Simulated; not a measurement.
# Al2Si2Te3: a short molecular-dynamics run

What does Al2Si2Te3 do over 20 steps of 1 fs under a Langevin thermostat and barostat at 1200 K and 0 GPa? The cell is a partly substituted structure of 7 atoms, taken as it stands, without a relaxation.

All numbers below are computed with an electronic-structure code (DFT PBE, plane waves, PAW, scalar-relativistic, no spin polarisation).

## 1. Starting point

The cell holds 7 atoms (Al2Si2Te3): a = 5.014 Å, b = 4.279 Å, c = 10.431 Å, α = 75.63°, β = 107.40°, γ = 92.11°.

As a file:

```xyz
7
Lattice="-0.0917 -0.1363 5.0108 4.2771 0.0767 -0.0774 2.3634 9.7629 -2.8123" Properties=species:S:1:pos:R:3 pbc="T T T"
Si    4.4422    7.0766   -0.1906
Si    2.1850    2.5506    2.4289
Al    2.3319    8.4113   -0.2991
Al    4.2156    1.4065    2.4481
Te    2.2234    0.0016    4.9190
Te    4.2495    3.7688   -0.2448
Te    2.2543    6.1143    2.2236
```

## 2. Molecular dynamics

Contents of input.yaml:

```yaml
crystal:
  lattice:
    - [-0.09174, -0.136278, 5.010814]
    - [4.277116, 0.076729, -0.077385]
    - [2.363441, 9.76294, -2.812291]
  atoms:
    - { symbol: Si, position: [0.378878, 0.646087, 0.725052] }
    - { symbol: Si, position: [0.640528, 0.376929, 0.267233] }
    - { symbol: Al, position: [0.428044, 0.075327, 0.866938] }
    - { symbol: Al, position: [0.584114, 0.918016, 0.145] }
    - { symbol: Te, position: [0.995482, 0.535734, 0.009854] }
    - { symbol: Te, position: [0.177877, 0.786075, 0.382339] }
    - { symbol: Te, position: [0.803685, 0.19288, 0.635979] }
kpoints:
  mp_grid: { grid: [3, 4, 2] }
magnetization:
  spin_polarized: false
scf:
  occupations: { method: cold, width: 0.15 }
hamiltonian:
  pseudopotentials: { kind: paw }
  xc: pbe
basis:
  ecutwfc: 420
md:
  timestep: 1.0
  n_steps: 20
  ensemble: npt_langevin
  temperature: 1200.0
  initial_velocities: maxwell_boltzmann
  seed: 152663
  pressure: 0.0
```

Run with:

```bash
dft run input.yaml --threads 2 --pin off --max-ram 2560MiB --backend cpu --events-out ev --progress --plain --runs-dir out
```

Log, cut to the lines that bear on the results:

```text
Warning: md: disabling space-group detection — thermal motion breaks the input geometry's symmetry, so no spatial operation reduces the k-mesh or symmetrises the density; time reversal is kept, so that k and −k are solved as one point where they differ and the mesh holds both, and exact [...]
Warning: RAYON_NUM_THREADS=2 ignored (pool sized by the plan → 2); use --threads N
[...]
Pseudopotentials: kind: paw
Pseudopotential: Si, paw, valence charge 4, recommended cutoff 420 eV (normal), Si.paw
Pseudopotential: Al, paw, valence charge 3, recommended cutoff 420 eV (normal), Al.paw
Pseudopotential: Te, paw, valence charge 16, recommended cutoff 420 eV (normal), Te.paw
Functional definition: PBE
[...]
Crystal: 7 atoms, lattice volume = 206.665 Å³
Basis set: ecut = 420 eV (smoothed over ±3.0 %; plane waves to 437.0 eV, density to 1747.9 eV), 4297 PW (Γ), exchange–correlation on 72×60×144 points (8 copies of the dense FFT grid, shifted against one another)
Bands: 38, of which v1, the nominal top of the filled ones, is band 31 counted from 1 (30 counted from 0)
Symmetry: 1 space group operations
k-points: 14 of 24 (time reversal used)
[...]
SCF iter   1: F=—  HF=-23282.881661 eV  |F-HF|=—  |Δ(HF+E_count)|=         —  Δρ=3.65e-3  dr2=1.52e-1  ethr=1.77e-3  ⟨swp⟩=7.4  Hψ=2281  notcnv=0
[...]
md step     0: t =     0.00 fs  T =  1028.6 K  F+E_penalty+E_count = -23282.86601294 eV  E_kin = 0.930672 eV  conserved = -23282.48661934 eV  P_inst = -5.1071 GPa  V = 206.6652 Å³  selection 1  (10 SCF iters)
[...]
md step     1: t =     1.00 fs  T =  1052.0 K  F+E_penalty+E_count = -23282.85577595 eV  E_kin = 0.951873 eV  conserved = -23282.48660468 eV  P_inst = -5.0383 GPa  V = 206.6527 Å³  selection 1  (6 SCF iters)
[...]
SCF iter   1: F=—  HF=-23282.850815 eV  |F-HF|=—  |Δ(HF+E_count)|=         —  Δρ=4.76e-4  dr2=7.36e-4  ethr=9.53e-7  ⟨swp⟩=3.0  Hψ=2895  notcnv=0
[...]
```

## 3. The log goes on

The log, continued, cut to the lines that bear on the results:

```text
SCF iter   2: F=—  HF=-23282.850739 eV  |F-HF|=—  |Δ(HF+E_count)|=   7.60e-5  S|Δr|=    0.00e0  Δρ=2.91e-4  dr2=2.74e-4  ethr=9.53e-7  ⟨swp⟩=1.0  Hψ=532  notcnv=0
[...]
md step     2: t =     2.00 fs  T =  1110.4 K  F+E_penalty+E_count = -23282.85070679 eV  E_kin = 1.004740 eV  conserved = -23282.48663529 eV  P_inst = -4.9496 GPa  V = 206.5761 Å³  selection 1  (6 SCF iters)
[...]
md step     6: t =     6.00 fs  T =  1240.4 K  F+E_penalty+E_count = -23282.86143991 eV  E_kin = 1.122349 eV  conserved = -23282.48668775 eV  P_inst = -4.5481 GPa  V = 205.5107 Å³  selection 1  (4 SCF iters)
[...]
md step    10: t =    10.00 fs  T =  1055.4 K  F+E_penalty+E_count = -23282.92904936 eV  E_kin = 0.954952 eV  conserved = -23282.48680924 eV  P_inst = -4.2454 GPa  V = 203.5972 Å³  selection 1  (7 SCF iters)
[...]
  atom   3  Al     0.19740397    -0.84832472    -0.26545700
  atom   4  Al    -1.00872106    -0.26515990     0.63815492
  atom   5  Te     0.22298259     0.19380294    -0.28082582
  atom   6  Te     0.33527506     0.11863748    -0.02916909
  atom   7  Te     0.09509605     0.48669718    -0.20754374
[...]
--- Stress (GPa, compression-positive) ---
        2.005440       1.376006      -0.414733
        1.376006      -2.872042       0.311391
       -0.414734       0.311391      -8.484754
  P = ⅓ Tr σ = -3.1171 GPa (-31.171 kbar)
--- MD trajectory: 20 steps, t = 0.0 → 20.0 fs ---
  final state: T = 1321.2 K   F+E_penalty+E_count = -23283.15656748 eV   E_kin = 1.195456 eV
  conserved energy: peak-to-peak 4.913e-4 eV (7.018e-5 eV/atom) over 20.0 fs
  cell: V = 195.0478 Å³ at the end; means of 21 rows, the approach among them: V = 202.4899 Å³, P_inst = -4.0304 GPa
  mean static stress (GPa): xx -0.0109  yy -4.7762  zz -9.0069  yz 0.2789  xz -0.2863  xy -0.5273
  the result is of one more SCF, on plane waves selected at the last cell: its energy does not rank with the rows'
```

It took 38 s on 2 threads of an x86-64 CPU, shared host; peak memory 0.6 GiB.

## 4. The trajectory

The trajectory, every 2 steps (energies from step 0); msd is the mean square displacement from the start, the centre of mass held:

| time (fs) | T (K) | potential energy change (meV/atom) | conserved energy change (meV/atom) | volume (Å³/atom) | pressure (GPa) | msd Si (Å²) | msd Al (Å²) | msd Te (Å²) |
| --- | --- | --- | --- | --- | --- | --- | --- | --- |
| 0.0 | 1029 | 0.0 | 0.00 | 29.52 | -5.1 | 0.000 | 0.000 | 0.000 |
| 2.0 | 1110 | 2.2 | 0.00 | 29.51 | -4.9 | 0.001 | 0.000 | 0.000 |
| 4.0 | 1151 | 1.9 | -0.01 | 29.45 | -4.8 | 0.003 | 0.001 | 0.000 |
| 6.0 | 1240 | 0.7 | -0.01 | 29.36 | -4.5 | 0.008 | 0.001 | 0.000 |
| 8.0 | 1194 | -2.8 | -0.02 | 29.25 | -4.4 | 0.014 | 0.002 | 0.001 |
| 10.0 | 1055 | -9.0 | -0.03 | 29.09 | -4.2 | 0.020 | 0.004 | 0.001 |
| 12.0 | 1285 | -16.5 | -0.05 | 28.88 | -3.9 | 0.029 | 0.006 | 0.002 |
| 14.0 | 1259 | -24.3 | -0.07 | 28.64 | -3.6 | 0.038 | 0.008 | 0.003 |
| 16.0 | 1205 | -31.0 | -0.06 | 28.38 | -3.3 | 0.050 | 0.011 | 0.004 |
| 18.0 | 1208 | -36.1 | -0.05 | 28.12 | -2.9 | 0.062 | 0.015 | 0.005 |
| 20.0 | 1321 | -41.5 | -0.03 | 27.86 | -2.5 | 0.074 | 0.019 | 0.006 |

time (fs), T (K) and a bar:
```
      0.0       1029 
      1.0       1052 ##
      2.0       1110 ########
      3.0       1108 ########
      4.0       1151 #############
      5.0       1203 ##################
      6.0       1240 ######################
      7.0       1231 #####################
      8.0       1194 #################
      9.0       1095 #######
     10.0       1055 ###
     11.0       1177 ###############
     12.0       1285 ##########################
     13.0       1202 ##################
     14.0       1259 ########################
     15.0       1265 ########################
     16.0       1205 ##################
     17.0       1249 #######################
     18.0       1208 ##################
     19.0       1301 ############################
     20.0       1321 ##############################
```

## 5. Frames from the trajectory

Extended XYZ, with forces in eV/Å:

```xyz
7
Lattice="-0.092 -0.136 5.010 4.277 0.077 -0.077 2.363 9.762 -2.812" Properties=species:S:1:pos:R:3:forces:R:3 pbc="T T T" time_fs=2.0 T=1110 dE=0.0153
Si    4.440    7.080   -0.182    0.269   -0.765    0.377
Si    2.165    2.515    2.422   -1.129    0.957    0.195
Al    2.323    8.411   -0.307   -0.320   -0.198   -0.036
Al    4.206    1.405    2.454    1.197   -0.469    0.155
Te    2.225    0.009    4.914    0.119    0.170   -0.378
Te    4.250    3.765   -0.242   -0.086    0.011   -0.146
Te    2.260    6.115    2.223   -0.050    0.294   -0.166
7
Lattice="-0.092 -0.136 5.004 4.271 0.077 -0.077 2.360 9.750 -2.808" Properties=species:S:1:pos:R:3:forces:R:3 pbc="T T T" time_fs=5.0 T=1203 dE=0.0100
Si    4.433    7.077   -0.168    0.173   -0.783    0.419
Si    2.133    2.460    2.411   -1.191    0.974    0.125
Al    2.303    8.402   -0.317   -0.238   -0.254   -0.070
Al    4.185    1.398    2.462    1.184   -0.492    0.207
Te    2.223    0.022    4.902    0.134    0.195   -0.376
Te    4.244    3.758   -0.238   -0.036    0.013   -0.123
Te    2.268    6.110    2.218   -0.026    0.348   -0.182
7
Lattice="-0.091 -0.136 4.995 4.264 0.076 -0.077 2.356 9.732 -2.804" Properties=species:S:1:pos:R:3:forces:R:3 pbc="T T T" time_fs=8.0 T=1194 dE=-0.0193
Si    4.423    7.069   -0.155    0.071   -0.808    0.461
Si    2.097    2.404    2.400   -1.110    0.978    0.050
Al    2.280    8.387   -0.329   -0.151   -0.320   -0.109
Al    4.168    1.386    2.471    1.022   -0.476    0.269
Te    2.218    0.035    4.885    0.150    0.212   -0.370
Te    4.233    3.748   -0.233    0.021    0.017   -0.107
Te    2.277    6.099    2.212   -0.002    0.397   -0.195
7
Lattice="-0.091 -0.136 4.986 4.256 0.076 -0.077 2.352 9.714 -2.798" Properties=species:S:1:pos:R:3:forces:R:3 pbc="T T T" time_fs=10.0 T=1055 dE=-0.0630
Si    4.413    7.054   -0.148    0.009   -0.829    0.484
Si    2.070    2.370    2.388   -0.945    0.979   -0.013
Al    2.265    8.374   -0.336   -0.103   -0.381   -0.134
Al    4.158    1.376    2.475    0.798   -0.438    0.318
Te    2.214    0.043    4.870    0.162    0.220   -0.360
Te    4.223    3.739   -0.231    0.064    0.027   -0.096
Te    2.282    6.088    2.205    0.015    0.423   -0.200
7
Lattice="-0.091 -0.135 4.974 4.246 0.076 -0.077 2.346 9.692 -2.792" Properties=species:S:1:pos:R:3:forces:R:3 pbc="T T T" time_fs=12.0 T=1285 dE=-0.1153
Si    4.401    7.035   -0.142   -0.061   -0.856    0.499
Si    2.040    2.338    2.374   -0.711    0.996   -0.085
Al    2.249    8.359   -0.341   -0.047   -0.467   -0.156
Al    4.147    1.362    2.480    0.500   -0.382    0.374
Te    2.208    0.052    4.852    0.174    0.223   -0.348
Te    4.213    3.730   -0.231    0.113    0.041   -0.084
Te    2.287    6.074    2.198    0.031    0.445   -0.201
7
Lattice="-0.091 -0.135 4.953 4.228 0.076 -0.076 2.336 9.650 -2.780" Properties=species:S:1:pos:R:3:forces:R:3 pbc="T T T" time_fs=15.0 T=1265 dE=-0.1953
Si    4.380    7.001   -0.133   -0.171   -0.900    0.522
Si    1.990    2.292    2.351   -0.232    1.068   -0.202
Al    2.221    8.334   -0.348    0.035   -0.621   -0.193
Al    4.129    1.341    2.485   -0.079   -0.302    0.468
Te    2.198    0.063    4.820    0.194    0.220   -0.325
Te    4.193    3.714   -0.230    0.195    0.066   -0.067
Te    2.295    6.051    2.185    0.057    0.468   -0.204
7
Lattice="-0.090 -0.134 4.930 4.208 0.075 -0.076 2.325 9.606 -2.767" Properties=species:S:1:pos:R:3:forces:R:3 pbc="T T T" time_fs=18.0 T=1208 dE=-0.2529
Si    4.358    6.964   -0.124   -0.301   -0.952    0.540
Si    1.939    2.251    2.329    0.269    1.201   -0.330
Al    2.188    8.305   -0.351    0.132   -0.773   -0.230
Al    4.106    1.320    2.491   -0.676   -0.258    0.573
Te    2.188    0.075    4.788    0.212    0.205   -0.300
Te    4.176    3.698   -0.229    0.281    0.093   -0.046
Te    2.303    6.026    2.171    0.082    0.484   -0.208
7
Lattice="-0.090 -0.134 4.915 4.195 0.075 -0.076 2.318 9.576 -2.759" Properties=species:S:1:pos:R:3:forces:R:3 pbc="T T T" time_fs=20.0 T=1321 dE=-0.2906
Si    4.344    6.936   -0.119   -0.384   -0.991    0.551
Si    1.905    2.225    2.318    0.542    1.305   -0.406
Al    2.168    8.279   -0.360    0.197   -0.848   -0.265
Al    4.085    1.306    2.495   -1.009   -0.265    0.638
Te    2.181    0.082    4.765    0.223    0.194   -0.281
Te    4.163    3.688   -0.231    0.335    0.119   -0.029
Te    2.308    6.010    2.164    0.095    0.487   -0.208
```

## 6. Results

| quantity | value |
| --- | --- |
| length | 20 steps of 1 fs |
| temperature, first and last step | 1029 and 1321 K |
| temperature, second half | mean 1230 K, from 1055 to 1321 K |
| potential energy, second half | -27 meV/atom from the start |
| largest change of the conserved energy | 0.07 meV/atom |
| volume, first and last step | 29.52 and 27.86 Å³/atom |
| mean square displacement, second half | Si 0.045, Al 0.010, Te 0.004 Å² |

What this shows: Against a set 1200 K the second half averages 1230 K with a spread of 70 K (in equilibrium 7 atoms would scatter by about 370 K, over a far longer run). The conserved energy strays from its start by at most 0.07 meV/atom, under 0.1 % of the mean kinetic energy, which is good for a step of 1 fs. The farthest move is 0.38 Å, and the typical spacing of atoms 2.5 Å: no atom has changed site so far. The volume changes by -5.6 % from first to last step, and is still moving at the end, so it is no equilibrium value. Averages from a run of 20 fs with 7 atoms are rough.
